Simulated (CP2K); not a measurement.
# C2H6Ga (SMILES C[Ga]C): UPBE/DZVP-MOLOPT-SR-GTH (core potential)

What is the vertical ionisation energy of C2H6Ga at UPBE/DZVP-MOLOPT-SR-GTH (core potential)? 

The calculation is run with CP2K 2026.2.

1 further run of the same task is left out (set aside as unsound or not needed).

## 1. The system as given

C2H6Ga: 9 atoms, total charge 0, spin state doublet. As SMILES, `C[Ga]C`. The shape is that of a PBE0-D4/def2-TZVP optimisation.

Bond lengths: C1–Ga2 1.998 Å, Ga2–C3 1.998 Å, C1–H4 1.095 Å, C1–H5 1.095 Å, C1–H6 1.089 Å, C3–H7 1.089 Å, C3–H8 1.095 Å, C3–H9 1.095 Å. Some angles: C1–Ga2–C3 118.1°, Ga2–C1–H4 108.6°, Ga2–C1–H5 108.9°, Ga2–C1–H6 113.3°, Ga2–C3–H7 113.3°, Ga2–C3–H8 108.8°, Ga2–C3–H9 108.7°, H4–C1–H5 107.9°, H4–C1–H6 109.0°, H5–C1–H6 109.1°.

## 2. A single-point energy at UPBE/DZVP-MOLOPT-SR-GTH (core potential)

Input file job.inp:

```
&GLOBAL
    PROJECT_NAME job
    RUN_TYPE ENERGY
    PRINT_LEVEL MEDIUM
&END GLOBAL

&FORCE_EVAL
    METHOD QUICKSTEP
    &DFT
        BASIS_SET_FILE_NAME BASIS_MOLOPT
        POTENTIAL_FILE_NAME GTH_POTENTIALS
        CHARGE 0
        MULTIPLICITY 2
        UKS T
        &QS
            METHOD GPW
            EPS_DEFAULT 1.0E-10
        &END QS
        &MGRID
            CUTOFF 400
            REL_CUTOFF 50
            NGRIDS 4
        &END MGRID
        &POISSON
            PERIODIC NONE
            POISSON_SOLVER MULTIPOLE
        &END POISSON
        &SCF
            SCF_GUESS ATOMIC
            EPS_SCF 1.0E-05
            MAX_SCF 40
            &OT ON
                MINIMIZER DIIS
                PRECONDITIONER FULL_ALL
            &END OT
            &OUTER_SCF
                EPS_SCF 1.0E-05
                MAX_SCF 2
            &END OUTER_SCF
        &END SCF
        &XC
            &XC_FUNCTIONAL PBE
            &END XC_FUNCTIONAL
        &END XC
        &PRINT
            &MOMENTS
                PERIODIC F
                REFERENCE COM
                MAX_MOMENT 1
            &END MOMENTS
            &MO_CUBES
                NLUMO 2
                NHOMO -1
                WRITE_CUBE F
            &END MO_CUBES
            &HIRSHFELD OFF
            &END HIRSHFELD
        &END PRINT
    &END DFT
    &SUBSYS
        &CELL
            ABC [angstrom] 11.2 11 9
            PERIODIC NONE
        &END CELL
        &COORD
            UNIT bohr
            C     -2.3557704     2.1977893     0.3312312
            Ga     0.8629056     0.7286028     1.6497498
            C      2.4074166    -2.1535508    -0.2382000
            H     -3.8064564     0.7228391     0.3353508
            H     -2.0644691     2.7962277    -1.6272432
            H     -3.0286452     3.8008817     1.4327526
            H      4.1611391    -2.8285799     0.6013109
            H      2.7767258    -1.5534116    -2.1831061
            H      1.0471350    -3.7108174    -0.3018460
        &END COORD
        &TOPOLOGY
            &CENTER_COORDINATES
            &END CENTER_COORDINATES
        &END TOPOLOGY
        &KIND C
            BASIS_SET DZVP-MOLOPT-SR-GTH-q4
            POTENTIAL GTH-PBE-q4
        &END KIND
        &KIND Ga
            BASIS_SET DZVP-MOLOPT-SR-GTH-q13
            POTENTIAL GTH-PBE-q13
        &END KIND
        &KIND H
            BASIS_SET DZVP-MOLOPT-SR-GTH-q1
            POTENTIAL GTH-PBE-q1
        &END KIND
    &END SUBSYS
&END FORCE_EVAL
```

Started as:

```
$ OMP_NUM_THREADS=1 cp2k.psmp -i job.inp > job.out 2>&1
```

Standard output:

```text
CP2K| version string:                                       CP2K version 2026.2
[...]
 GLOBAL| Method name                                                        CP2K
[...]
 GLOBAL| Run type                                                         ENERGY
[...]
 DFT| Spin unrestricted (spin-polarized) Kohn-Sham calculation               UKS
 DFT| Multiplicity                                                             2
[...]
 DFT| Charge                                                                   0
[...]
 FUNCTIONAL| PBE:
 QS| Method:                                                                 GPW
[...]
 QS| Density cutoff [a.u.]:                                                200.0
[...]
 QS| Relative density cutoff [a.u.]:                                        25.0
[...]
                             - Atoms:                                          9
[...]
                             - Spherical basis functions:                     81
[...]
 Number of electrons:                                                         14
[...]
     1 OT DIIS     0.15E+00    8.2     0.11394755       -86.7608245562 -8.68E+01
[...]
    24 OT DIIS     0.15E+00    9.6     0.00000706       -89.4518159280 -5.86E-08
  *** SCF run converged in    24 steps ***
[...]
  Overlap energy of the core charge distribution:               0.00000175052095
  Self energy of the core charge distribution:               -132.42677758590068
  Core Hamiltonian energy:                                     40.57191003791031
  Hartree energy:                                              18.19567601154545
  Exchange-correlation energy:                                -15.79262614211659
  Total energy:                                               -89.45181592804053
[...]
                     Mulliken Population Analysis
 #  Atom  Element  Kind  Atomic population (alpha,beta) Net charge  Spin moment
       1     C        1         2.247024     2.113720    -0.360745     0.133304
       2     Ga       2         6.706740     5.984775     0.308485     0.721965
       3     C        1         2.246993     2.113173    -0.360167     0.133820
       4     H        3         0.467859     0.463448     0.068693     0.004411
       5     H        3         0.468160     0.462622     0.069219     0.005538
       6     H        3         0.463728     0.468213     0.068059    -0.004485
       7     H        3         0.463679     0.468186     0.068136    -0.004507
       8     H        3         0.467774     0.462702     0.069524     0.005072
       9     H        3         0.468043     0.463162     0.068795     0.004881
 # Total charge and spin       14.000000    13.000000    -0.000000     1.000000
[...]
  Dipole moment [Debye]
    X= -0.2103695E+00 Y= -0.1842033E+00 Z= -0.4517247E+00  Total=      0.5312640
[...]
 HOMO - LUMO gap [eV] :    3.521330
 ENERGY| Total FORCE_EVAL ( QS ) energy [hartree]            -89.451815928040531
[...]
```

Run time: 3 min. Hardware: 1 thread of Intel Xeon Platinum 8259CL at 2.50GHz (Skylake/Cascade Lake), shared host; peak memory 1.2 GiB.

## 3. The singlet cation

Input file calc.inp:

```
&FORCE_EVAL
    METHOD Quickstep
    &DFT
        BASIS_SET_FILE_NAME BASIS_MOLOPT
        POTENTIAL_FILE_NAME GTH_POTENTIALS
        CHARGE 1
        MULTIPLICITY 1
        &QS
            METHOD GPW
            EPS_DEFAULT 1.0E-10
        &END QS
        &MGRID
            CUTOFF 400
            REL_CUTOFF 50
            NGRIDS 4
        &END MGRID
        &POISSON
            PERIODIC NONE
            POISSON_SOLVER MULTIPOLE
        &END POISSON
        &SCF
            SCF_GUESS ATOMIC
            EPS_SCF 1.0E-06
            MAX_SCF 50
            &OT ON
                MINIMIZER DIIS
                PRECONDITIONER FULL_ALL
            &END OT
            &OUTER_SCF
                EPS_SCF 1.0E-06
                MAX_SCF 8
            &END OUTER_SCF
        &END SCF
        &XC
            &XC_FUNCTIONAL PBE
            &END XC_FUNCTIONAL
        &END XC
        &PRINT
            &MOMENTS
                PERIODIC F
                REFERENCE COM
                MAX_MOMENT 1
            &END MOMENTS
            &MO_CUBES
                NLUMO 5
                NHOMO -1
                WRITE_CUBE F
            &END MO_CUBES
            &HIRSHFELD OFF
            &END HIRSHFELD
        &END PRINT
    &END DFT
    &SUBSYS
        &CELL
            ABC [angstrom] 11.2 11 9
            PERIODIC NONE
        &END CELL
        &COORD
            UNIT bohr
            C     -2.3557704     2.1977893     0.3312312
            Ga     0.8629056     0.7286028     1.6497498
            C      2.4074166    -2.1535508    -0.2382000
            H     -3.8064564     0.7228391     0.3353508
            H     -2.0644691     2.7962277    -1.6272432
            H     -3.0286452     3.8008817     1.4327526
            H      4.1611391    -2.8285799     0.6013109
            H      2.7767258    -1.5534116    -2.1831061
            H      1.0471350    -3.7108174    -0.3018460
        &END COORD
        &TOPOLOGY
            &CENTER_COORDINATES
            &END CENTER_COORDINATES
        &END TOPOLOGY
        &KIND C
            BASIS_SET DZVP-MOLOPT-SR-GTH-q4
            POTENTIAL GTH-PBE-q4
        &END KIND
        &KIND Ga
            BASIS_SET DZVP-MOLOPT-SR-GTH-q13
            POTENTIAL GTH-PBE-q13
        &END KIND
        &KIND H
            BASIS_SET DZVP-MOLOPT-SR-GTH-q1
            POTENTIAL GTH-PBE-q1
        &END KIND
    &END SUBSYS
&END FORCE_EVAL

&GLOBAL
    PROJECT calc
    RUN_TYPE ENERGY
    PRINT_LEVEL MEDIUM
&END GLOBAL
```

Started as:

```
$ OMP_NUM_THREADS=1 cp2k.psmp -i calc.inp -o calc.out
```

Standard output (excerpt; [...] marks lines left out):

```text
CP2K| version string:                                       CP2K version 2026.2
[...]
 GLOBAL| Method name                                                        CP2K
[...]
 GLOBAL| Run type                                                         ENERGY
[...]
 DFT| Spin restricted Kohn-Sham (RKS) calculation                            RKS
 DFT| Multiplicity                                                             1
[...]
 DFT| Charge                                                                   1
[...]
 FUNCTIONAL| PBE:
 QS| Method:                                                                 GPW
[...]
 QS| Density cutoff [a.u.]:                                                200.0
[...]
 QS| Relative density cutoff [a.u.]:                                        25.0
[...]
                             - Atoms:                                          9
[...]
                             - Spherical basis functions:                     81
[...]
 Number of electrons:                                                         26
[...]
     1 OT DIIS     0.15E+00    4.9     0.27768353       -85.6300589275 -8.56E+01
[...]
    35 OT DIIS     0.15E+00    5.5     0.00000077       -89.2008026292 -1.55E-10
  *** SCF run converged in    35 steps ***
[...]
  Overlap energy of the core charge distribution:               0.00000175052095
  Self energy of the core charge distribution:               -132.42677758590068
  Core Hamiltonian energy:                                     40.23738314959651
  Hartree energy:                                              18.49153366410852
  Exchange-correlation energy:                                -15.50294360748992
  Total energy:                                               -89.20080262916460
[...]
                     Mulliken Population Analysis
 #  Atom  Element  Kind  Atomic population                           Net charge
       1     C        1          4.248903                             -0.248903
       2     Ga       2         12.127322                              0.872678
       3     C        1          4.248838                             -0.248838
       4     H        3          0.893582                              0.106418
[...]
  Dipole moment [Debye]
    X=  0.1002484E+00 Y=  0.8823838E-01 Z=  0.1694786E+00  Total=      0.2157748
[...]
 HOMO - LUMO gap [eV] :    2.764200
 ENERGY| Total FORCE_EVAL ( QS ) energy [hartree]            -89.200802629164599
[...]
```

Wall time 3.2 min (1 thread of Intel Xeon Platinum 8259CL at 2.50GHz (Skylake/Cascade Lake), shared host); peak memory 0.93 GiB.

## 4. What came out

At UPBE/DZVP-MOLOPT-SR-GTH (core potential):

| quantity | value |
| --- | --- |
| doublet C2H6Ga: total energy | -89.45182 Eh |
| doublet C2H6Ga: dipole moment | 0.53 D |
| doublet C2H6Ga: HOMO energy (highest over α and β) | -3.76 eV |
| doublet C2H6Ga: LUMO energy (lowest over α and β) | -2.54 eV |
| doublet C2H6Ga: ⟨S²⟩ | 0.752 |
| singlet cation: total energy | -89.20080 Eh |
| singlet cation: HOMO energy | -12.58 eV |
| singlet cation: LUMO energy | -9.82 eV |
| singlet cation: HOMO–LUMO gap | 2.76 eV |
| vertical ionisation energy (to the singlet cation) | 6.830 eV |

**Reading.** Removing an electron at fixed nuclei costs 6.83 eV (659 kJ/mol). Only the singlet of the ionised species was computed; a triplet could lie lower.
